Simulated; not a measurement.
# BClH4OSi: atomisation energy

Aim: an atomisation energy, for BClH4OSi, run from a script. SMILES: OB([SiH3])Cl.

Computed with an electronic-structure code, driven from Python. Level of theory: MP2/6-31G*.

## Step 1: Starting point

Bond lengths: O1–B2 1.402 Å, B2–Si3 1.918 Å, B2–Cl4 1.842 Å, O1–H5 0.982 Å, Si3–H6 1.486 Å, Si3–H7 1.527 Å, Si3–H8 1.422 Å. Angles: O1–B2–Si3 119.4°, O1–B2–Cl4 121.0°, Si3–B2–Cl4 119.5°, B2–O1–H5 109.4°, B2–Si3–H6 110.1°, B2–Si3–H7 109.2°, B2–Si3–H8 111.5°, H6–Si3–H7 107.3°, H6–Si3–H8 110.7°, H7–Si3–H8 107.9°.

No structure file is read: the coordinates are typed or built in the script.

## Step 2: Script

File bclh4osi_tae.py:

```python
"""Atomisation energy of BClH4OSi at the given geometry."""

from collections import Counter
from dataclasses import dataclass

import dft as az


@dataclass(frozen=True)
class Options:
    basis: str = "6-31G*"
    level: str = "MP2"


cfg = Options()


def total_energy(molecule, charge=0, unpaired=0):
    calc = molecule.calculation().basis(gaussian=cfg.basis).correlation(cfg.level)
    if charge:
        calc = calc.charge(charge)
    if unpaired:
        calc = calc.spin("collinear", total=unpaired)
    report = calc.run(threads=1, pin="off").report
    if report["published_state_doubts"]:
        print("  doubts:", report["published_state_doubts"])
    return report["free_energy_ev"]

GEOMETRY = """
O    -0.78520    1.40750   -0.95410
B    -0.33340    0.09030   -0.79460
Si    0.20490   -0.51670    0.94390
Cl   -0.17270   -1.03900   -2.24070
H    -0.02930    1.98380   -1.20090
H     0.06970    0.58440    1.93250
H     1.67930   -0.91220    0.90480
H    -0.54130   -1.65520    1.35340
"""


def main() -> None:
    molecule = az.Crystal.molecule()
    for line in GEOMETRY.strip().splitlines():
        symbol, *xyz = line.split()
        molecule = molecule.atom(symbol, [float(v) for v in xyz])

    # Hund ground states
    unpaired = {"O": 2, "B": 1, "Si": 2, "Cl": 1, "H": 1}
    counts = Counter(site.symbol for site in molecule.cartesian_sites)
    atom_energy = {s: total_energy(az.Crystal.molecule().atom(s, (0, 0, 0)), 0, unpaired[s]) for s in counts}
    whole = total_energy(molecule, 0, 0)
    for s, e in atom_energy.items():
        print(f"{s:2s} x{counts[s]}  {e:14.5f} eV")
    print(f"BClH4OSi: {whole:.5f} eV")
    split = sum(counts[s] * e for s, e in atom_energy.items()) - whole
    print(f"atomisation energy (no zero-point term): {23.060548 * split:.1f} kcal/mol, {split / sum(counts.values()):.3f} eV an atom")


if __name__ == "__main__":
    main()
```

## Step 3: The run

On the command line:

```console
$ python bclh4osi_tae.py
```

The program printed:

```text
O  x1     -2037.58957 eV
B  x1      -668.27674 eV
Si x1     -7860.60838 eV
Cl x1    -12505.05874 eV
H  x4       -13.55761 eV
BClH4OSi: -23150.97630 eV
atomisation energy (no zero-point term): 581.4 kcal/mol, 3.152 eV an atom
```

Run time: 1.2 s. Hardware: 1 thread of Arm Neoverse V2, shared host; peak memory 0.18 GiB.

Lines on the test bed's own set-up are left out of the output.

## Step 4: The engine's runs

The 6 runs, in the order started:

```tsv
run	system	unpaired or total moment	energy (eV)	<S²>	iterations in all	CPU time (s)
1	O	2	-2037.5896	2.01	28	0.03
2	B	1	-668.2767	0.75	40	0.03
3	Si	2	-7860.6084	2.01	31	0.05
4	Cl	1	-12505.0587	0.76	33	0.05
5	H	1	-13.5576	0.75	10	0.01
6	BClH4OSi	not set	-23150.9763	0.00	15	0.7
```

Totals carry meaning only in balanced differences at one level of theory.

## Step 5: Summary of results

| quantity | value |
| --- | --- |
| atomisation energy, no zero point | 581.4 kcal/mol |
| runs compared | 6 |

What this shows: Zero-point motion and spin-orbit terms of the atoms are left out, and both would lower it. 581.4 kcal/mol from the electronic energies, without the zero-point term. Notes:
- The geometry is a force-field or estimated start, not a minimum of this method, and the basis set is short of its limit. All parts are taken at fixed geometry, without zero-point energy.
- In double-zeta sets correlated atomisation energies come out some 10 to 15 % low.
